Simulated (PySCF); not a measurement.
# C2H8ClGeP: core binding energies at several levels of theory, part 2 of 4

PySCF 2.14.0. Atoms count from 0. The steps go on from the part before.

### 5 Core-electron binding energies: PBE0, X2C

The job: settings as JSON, then the geometry in Å.

```
{"job": {"kind": "xps", "xc": "PBE0"}, "charge": 0, "multiplicity": 1}
P      1.971769     1.006320    -0.583995
Ge     0.783407    -0.928314    -0.049253
C     -0.969592    -0.361815     0.650253
C     -1.641942     0.730319    -0.151622
Cl    -1.964288     0.212473    -1.837470
H      2.486084     1.171778     0.739995
H      3.122380     0.286782    -1.031347
H      1.497183    -1.758656     1.039045
H      0.643860    -1.781288    -1.320557
H     -1.621641    -1.247762     0.712742
H     -0.813855    -0.001869     1.681631
H     -2.612972     1.016709     0.276976
H     -1.014425     1.631247    -0.222148
```

Method: delta-SCF UKS PBE0, pcX-2 on the ionised atom, pcseg-1 elsewhere, spin-free X2C.

Output:

```text
ground state, core basis on atom 0 (P), 173 functions
  cycle   1  E = -2977.99478821  |g| = 2.78e-01
  cycle   2  E = -2977.99552292  |g| = 2.83e-01
  cycle   3  E = -2978.01770489  |g| = 3.12e-02
  cycle   4  E = -2978.01789732  |g| = 1.24e-02
  cycle   5  E = -2978.01793575  |g| = 3.34e-03
  cycle   6  E = -2978.01793870  |g| = 8.71e-04
  cycle   7  E = -2978.01794243  |g| = 2.58e-04
  E(ground) = -2978.02125599 Eh
hole in P 1s of atom 0
  cycle   1  E = -2897.95435305  |g| = 4.76e+00
  cycle   2  E = -2898.12739824  |g| = 2.07e+00
  cycle   3  E = -2898.74590760  |g| = 7.56e-01
  cycle   4  E = -2899.07309450  |g| = 2.25e-01
  cycle   5  E = -2899.10316131  |g| = 5.03e-02
  cycle   6  E = -2899.10445833  |g| = 1.70e-02
  cycle   7  E = -2899.10460020  |g| = 4.93e-03
  cycle   8  E = -2899.10461110  |g| = 1.12e-03
  cycle   9  E = -2899.10461348  |g| = 5.97e-04
  cycle  10  E = -2899.10461439  |g| = 2.28e-04
  E(ion) = -2899.10799046 Eh   <S^2> = 0.7519   hole on atom = 1.000   binding energy = 2147.339 eV
hole in P 2p of atom 0
  cycle   1  E = -2972.62951896  |g| = 1.36e+00
  cycle   2  E = -2972.65835870  |g| = 1.03e+00
  cycle   3  E = -2972.99990502  |g| = 1.59e-01
  cycle   4  E = -2973.01479575  |g| = 6.34e-02
  cycle   5  E = -2973.01701292  |g| = 1.88e-02
  cycle   6  E = -2973.01719848  |g| = 3.31e-03
  cycle   7  E = -2973.01720681  |g| = 1.00e-03
  cycle   8  E = -2973.01720631  |g| = 5.27e-04
  cycle   9  E = -2973.01720706  |g| = 1.50e-04
  E(ion) = -2973.02055957 Eh   <S^2> = 0.7529   hole on atom = 1.002   binding energy = 136.076 eV
  2p3/2 = 135.840 eV   2p1/2 = 136.721 eV
ground state, core basis on atom 2 (C), 162 functions
  cycle   1  E = -2977.92533415  |g| = 5.85e-02
  cycle   2  E = -2977.92530168  |g| = 1.98e-02
  cycle   3  E = -2977.92529529  |g| = 2.05e-02
  cycle   4  E = -2977.92540818  |g| = 1.56e-03
  cycle   5  E = -2977.92540940  |g| = 2.39e-04
  E(ground) = -2977.92836729 Eh
hole in C 1s of atom 2
  cycle   1  E = -2966.68334881  |g| = 1.52e+00
  cycle   2  E = -2966.09894430  |g| = 1.76e+00
  cycle   3  E = -2967.22306987  |g| = 2.85e-01
  cycle   4  E = -2967.25565383  |g| = 1.02e-01
  cycle   5  E = -2967.26114894  |g| = 3.30e-02
  cycle   6  E = -2967.26168038  |g| = 5.27e-03
  cycle   7  E = -2967.26169670  |g| = 1.96e-03
  cycle   8  E = -2967.26170312  |g| = 8.75e-04
  cycle   9  E = -2967.26170372  |g| = 3.23e-04
  E(ion) = -2967.26474618 Eh   <S^2> = 0.7643   hole on atom = 1.000   binding energy = 290.172 eV
ground state, core basis on atom 3 (C), 162 functions
  cycle   1  E = -2977.92592855  |g| = 6.04e-02
  cycle   2  E = -2977.92589054  |g| = 2.47e-02
  cycle   3  E = -2977.92594324  |g| = 1.99e-02
  cycle   4  E = -2977.92603758  |g| = 1.51e-03
  cycle   5  E = -2977.92603830  |g| = 2.95e-04
  E(ground) = -2977.92918624 Eh
hole in C 1s of atom 3
  cycle   1  E = -2966.63580992  |g| = 1.52e+00
  cycle   2  E = -2964.41295742  |g| = 2.25e+00
  cycle   3  E = -2966.99169780  |g| = 5.57e-01
  cycle   4  E = -2967.18227581  |g| = 1.98e-01
  cycle   5  E = -2967.19887696  |g| = 7.36e-02
  cycle   6  E = -2967.20204353  |g| = 1.17e-02
  cycle   7  E = -2967.20212686  |g| = 3.67e-03
  cycle   8  E = -2967.20214005  |g| = 1.80e-03
  cycle   9  E = -2967.20214411  |g| = 9.53e-04
  cycle  10  E = -2967.20214496  |g| = 3.26e-04
  E(ion) = -2967.20525747 Eh   <S^2> = 0.7683   hole on atom = 1.000   binding energy = 291.813 eV
ground state, core basis on atom 4 (Cl), 173 functions
  cycle   1  E = -2978.11012940  |g| = 3.25e-01
  cycle   2  E = -2978.11022070  |g| = 3.81e-02
  cycle   3  E = -2978.11016259  |g| = 3.17e-02
  cycle   4  E = -2978.11034822  |g| = 8.24e-03
  cycle   5  E = -2978.11036738  |g| = 1.11e-03
  cycle   6  E = -2978.11036652  |g| = 9.76e-05
  E(ground) = -2978.11337981 Eh
hole in Cl 1s of atom 4
  cycle   1  E = -2873.03221297  |g| = 5.51e+00
  cycle   2  E = -2872.39286436  |g| = 2.28e+00
  cycle   3  E = -2865.47198623  |g| = 2.48e+00
  cycle   4  E = -2874.22169916  |g| = 3.17e-01
  cycle   5  E = -2874.23396129  |g| = 3.07e-01
  cycle   6  E = -2874.27879131  |g| = 2.90e-02
  cycle   7  E = -2874.27916191  |g| = 8.91e-03
  cycle   8  E = -2874.27920994  |g| = 2.53e-03
  cycle   9  E = -2874.27921476  |g| = 9.46e-04
  cycle  10  E = -2874.27921390  |g| = 3.12e-04
  E(ion) = -2874.28224647 Eh   <S^2> = 0.7513   hole on atom = 1.000   binding energy = 2825.389 eV
hole in Cl 2p of atom 4
  cycle   1  E = -2970.08229821  |g| = 1.65e+00
  cycle   2  E = -2968.93768833  |g| = 1.52e+00
  cycle   3  E = -2970.15758865  |g| = 7.47e-01
  cycle   4  E = -2970.51079950  |g| = 2.08e-01
  cycle   5  E = -2970.53695380  |g| = 1.12e-01
  cycle   6  E = -2970.54347236  |g| = 2.43e-02
  cycle   7  E = -2970.54380602  |g| = 7.97e-03
  cycle   8  E = -2970.54384364  |g| = 1.79e-03
  cycle   9  E = -2970.54384576  |g| = 5.13e-04
  cycle  10  E = -2970.54384530  |g| = 1.57e-04
  E(ion) = -2970.54685351 Eh   <S^2> = 0.7533   hole on atom = 1.001   binding energy = 205.896 eV
  2p3/2 = 205.193 eV   2p1/2 = 206.846 eV
```

It took 72 s on 1 thread of Arm Neoverse V1, shared host; peak memory 0.7 GiB.

Binding energies by hole, beside the orbital energy of the ground state; the difference holds orbital relaxation and, for a density functional, its self-interaction error:

```
       hole  stands for                   environment  ΔSCF (eV; 2p as the shell's mean)  −ε (eV)   ⟨S²⟩
  P1s on P0          P0  phosphorus bonded to Ge, 2 H                            2147.34   2106.5  0.752
  P2p on P0          P0  phosphorus bonded to Ge, 2 H                             136.13    129.0  0.753
  C1s on C2          C2          sp3 CH2 bonded to Ge                             290.17    278.9  0.764
  C1s on C3          C3          sp3 CH2 bonded to Cl                             291.81    280.3  0.768
Cl1s on Cl4         Cl4          chlorine bonded to C                            2825.39   2776.8  0.751
Cl2p on Cl4         Cl4          chlorine bonded to C                             205.74    197.2  0.753
```

With the spin-orbit splitting: P0 2p3/2 135.84, 2p1/2 136.72 eV; Cl4 2p3/2 205.19, 2p1/2 206.85 eV. The table gives each 2p level as the mean over the whole 2p shell (two parts 2p3/2, one part 2p1/2), which differs a little from the single hole in the log.

### 6 Core holes by ΔSCF: PBE, X2C

Settings changed since step 5:

```diff
@@ -1,2 +1,2 @@
-{"job": {"kind": "xps", "xc": "PBE0"}, "charge": 0, "multiplicity": 1}
+{"job": {"kind": "xps", "xc": "PBE"}, "charge": 0, "multiplicity": 1}
 P      1.971769     1.006320    -0.583995
```

With the program's defaults for keys left out, this is: delta-SCF UKS PBE, pcX-2 on the ionised atom, pcseg-1 elsewhere, spin-free X2C.

Output:

```text
ground state, core basis on atom 0 (P), 173 functions
  cycle   1  E = -2977.85604335  |g| = 3.72e-01
  cycle   2  E = -2977.81393637  |g| = 5.32e-01
  cycle   3  E = -2977.89385346  |g| = 8.50e-02
  cycle   4  E = -2977.89563439  |g| = 3.55e-02
  cycle   5  E = -2977.89598668  |g| = 9.58e-03
  cycle   6  E = -2977.89601066  |g| = 2.71e-03
  cycle   7  E = -2977.89601267  |g| = 6.94e-04
  cycle   8  E = -2977.89600891  |g| = 1.25e-04
  E(ground) = -2977.90057312 Eh
hole in P 1s of atom 0
  cycle   1  E = -2897.87049869  |g| = 4.79e+00
  cycle   2  E = -2892.12122646  |g| = 3.25e+00
  cycle   3  E = -2872.07197166  |g| = 3.92e+00
  cycle   4  E = -2898.61777163  |g| = 7.56e-01
  cycle   5  E = -2898.71372137  |g| = 7.50e-01
  cycle   6  E = -2899.01764800  |g| = 1.38e-01
  cycle   7  E = -2899.02339092  |g| = 9.60e-02
  cycle   8  E = -2899.02897227  |g| = 1.11e-02
  cycle   9  E = -2899.02902507  |g| = 6.84e-03
  cycle  10  E = -2899.02905088  |g| = 1.64e-03
  cycle  11  E = -2899.02905142  |g| = 5.38e-04
  cycle  12  E = -2899.02905218  |g| = 1.28e-04
  E(ion) = -2899.03369038 Eh   <S^2> = 0.7514   hole on atom = 1.000   binding energy = 2146.077 eV
hole in P 2p of atom 0
  cycle   1  E = -2972.51905546  |g| = 1.38e+00
  cycle   2  E = -2966.88964596  |g| = 2.47e+00
  cycle   3  E = -2969.75448072  |g| = 1.49e+00
  cycle   4  E = -2972.78553415  |g| = 4.76e-01
  cycle   5  E = -2972.82448360  |g| = 3.99e-01
  cycle   6  E = -2972.90810898  |g| = 3.96e-02
  cycle   7  E = -2972.90862366  |g| = 2.98e-02
  cycle   8  E = -2972.90911419  |g| = 6.41e-03
  cycle   9  E = -2972.90913843  |g| = 2.08e-03
  cycle  10  E = -2972.90914067  |g| = 5.81e-04
  cycle  11  E = -2972.90913957  |g| = 2.83e-04
  E(ion) = -2972.91374997 Eh   <S^2> = 0.7517   hole on atom = 1.002   binding energy = 135.698 eV
  2p3/2 = 135.470 eV   2p1/2 = 136.361 eV
ground state, core basis on atom 2 (C), 162 functions
  cycle   1  E = -2977.80215833  |g| = 7.33e-02
  cycle   2  E = -2977.80192458  |g| = 3.53e-02
  cycle   3  E = -2977.80180198  |g| = 4.15e-02
  cycle   4  E = -2977.80228244  |g| = 5.26e-03
  cycle   5  E = -2977.80228747  |g| = 6.11e-04
  cycle   6  E = -2977.80228883  |g| = 1.37e-04
  E(ground) = -2977.80638435 Eh
hole in C 1s of atom 2
  cycle   1  E = -2966.57315742  |g| = 1.53e+00
  cycle   2  E = -2964.26756682  |g| = 2.50e+00
  cycle   3  E = -2966.98537094  |g| = 5.05e-01
  cycle   4  E = -2967.06798416  |g| = 3.63e-01
  cycle   5  E = -2967.14620533  |g| = 1.15e-01
  cycle   6  E = -2967.15223646  |g| = 2.86e-02
  cycle   7  E = -2967.15269130  |g| = 9.12e-03
  cycle   8  E = -2967.15275153  |g| = 2.77e-03
  cycle   9  E = -2967.15275821  |g| = 1.01e-03
  cycle  10  E = -2967.15275557  |g| = 3.55e-04
  E(ion) = -2967.15697031 Eh   <S^2> = 0.7616   hole on atom = 1.000   binding energy = 289.785 eV
ground state, core basis on atom 3 (C), 162 functions
  cycle   1  E = -2977.80254566  |g| = 7.46e-02
  cycle   2  E = -2977.80230983  |g| = 3.90e-02
  cycle   3  E = -2977.80227803  |g| = 4.06e-02
  cycle   4  E = -2977.80267577  |g| = 4.55e-03
  cycle   5  E = -2977.80267988  |g| = 8.50e-04
  cycle   6  E = -2977.80267877  |g| = 1.67e-04
  E(ground) = -2977.80701696 Eh
hole in C 1s of atom 3
  cycle   1  E = -2966.52815487  |g| = 1.53e+00
  cycle   2  E = -2963.44841173  |g| = 2.66e+00
  cycle   3  E = -2966.83038222  |g| = 6.05e-01
  cycle   4  E = -2967.03055213  |g| = 3.34e-01
  cycle   5  E = -2967.08646831  |g| = 1.30e-01
  cycle   6  E = -2967.09519943  |g| = 2.67e-02
  cycle   7  E = -2967.09565238  |g| = 7.85e-03
  cycle   8  E = -2967.09568434  |g| = 3.13e-03
  cycle   9  E = -2967.09569241  |g| = 7.11e-04
  cycle  10  E = -2967.09569171  |g| = 3.98e-04
  E(ion) = -2967.09997531 Eh   <S^2> = 0.7640   hole on atom = 1.000   binding energy = 291.353 eV
ground state, core basis on atom 4 (Cl), 173 functions
  cycle   1  E = -2977.98903774  |g| = 4.14e-01
  cycle   2  E = -2977.98909285  |g| = 5.48e-02
  cycle   3  E = -2977.98878341  |g| = 5.43e-02
  cycle   4  E = -2977.98927110  |g| = 1.86e-02
  cycle   5  E = -2977.98936711  |g| = 3.68e-03
  cycle   6  E = -2977.98937313  |g| = 3.80e-04
  E(ground) = -2977.99357063 Eh
hole in Cl 1s of atom 4
  cycle   1  E = -2872.95600050  |g| = 5.56e+00
  cycle   2  E = -2871.96357875  |g| = 2.63e+00
  cycle   3  E = -2857.79039482  |g| = 3.11e+00
  cycle   4  E = -2873.04721899  |g| = 8.13e-01
  cycle   5  E = -2873.74962569  |g| = 8.06e-01
  cycle   6  E = -2874.06643045  |g| = 4.57e-01
  cycle   7  E = -2874.16430154  |g| = 2.48e-01
  cycle   8  E = -2874.19553400  |g| = 1.39e-01
  cycle   9  E = -2874.21103809  |g| = 3.49e-02
  cycle  10  E = -2874.21177742  |g| = 1.79e-02
  cycle  11  E = -2874.21199289  |g| = 3.02e-03
  cycle  12  E = -2874.21199939  |g| = 7.57e-04
  cycle  13  E = -2874.21200134  |g| = 1.51e-04
  E(ion) = -2874.21622845 Eh   <S^2> = 0.7510   hole on atom = 1.000   binding energy = 2823.925 eV
hole in Cl 2p of atom 4
  cycle   1  E = -2969.97294823  |g| = 1.67e+00
  cycle   2  E = -2968.56521197  |g| = 1.76e+00
  cycle   3  E = -2969.91140499  |g| = 8.66e-01
  cycle   4  E = -2970.40333827  |g| = 2.28e-01
  cycle   5  E = -2970.42370726  |g| = 1.61e-01
  cycle   6  E = -2970.43619949  |g| = 4.81e-02
  cycle   7  E = -2970.43755492  |g| = 1.25e-02
  cycle   8  E = -2970.43763376  |g| = 3.65e-03
  cycle   9  E = -2970.43764176  |g| = 9.45e-04
  cycle  10  E = -2970.43764290  |g| = 2.28e-04
  E(ion) = -2970.44183954 Eh   <S^2> = 0.7518   hole on atom = 1.001   binding energy = 205.493 eV
  2p3/2 = 204.745 eV   2p1/2 = 206.416 eV
```

Wall time 31 s (1 thread of Arm Neoverse V1, shared host); peak memory 0.67 GiB.

The holes in one table. −ε is the ground-state orbital energy:

```
       hole  stands for                   environment  ΔSCF (eV; 2p as the shell's mean)  −ε (eV)   ⟨S²⟩
  P1s on P0          P0  phosphorus bonded to Ge, 2 H                            2146.08   2081.4  0.751
  P2p on P0          P0  phosphorus bonded to Ge, 2 H                             135.77    122.8  0.752
  C1s on C2          C2          sp3 CH2 bonded to Ge                             289.79    269.7  0.762
  C1s on C3          C3          sp3 CH2 bonded to Cl                             291.35    270.9  0.764
Cl1s on Cl4         Cl4          chlorine bonded to C                            2823.93   2748.2  0.751
Cl2p on Cl4         Cl4          chlorine bonded to C                             205.30    189.9  0.752
```

With the spin-orbit splitting: P0 2p3/2 135.47, 2p1/2 136.36 eV; Cl4 2p3/2 204.74, 2p1/2 206.42 eV. The table gives each 2p level as the mean over the whole 2p shell (two parts 2p3/2, one part 2p1/2), which differs a little from the single hole in the log.

[end of part 2 of 4]
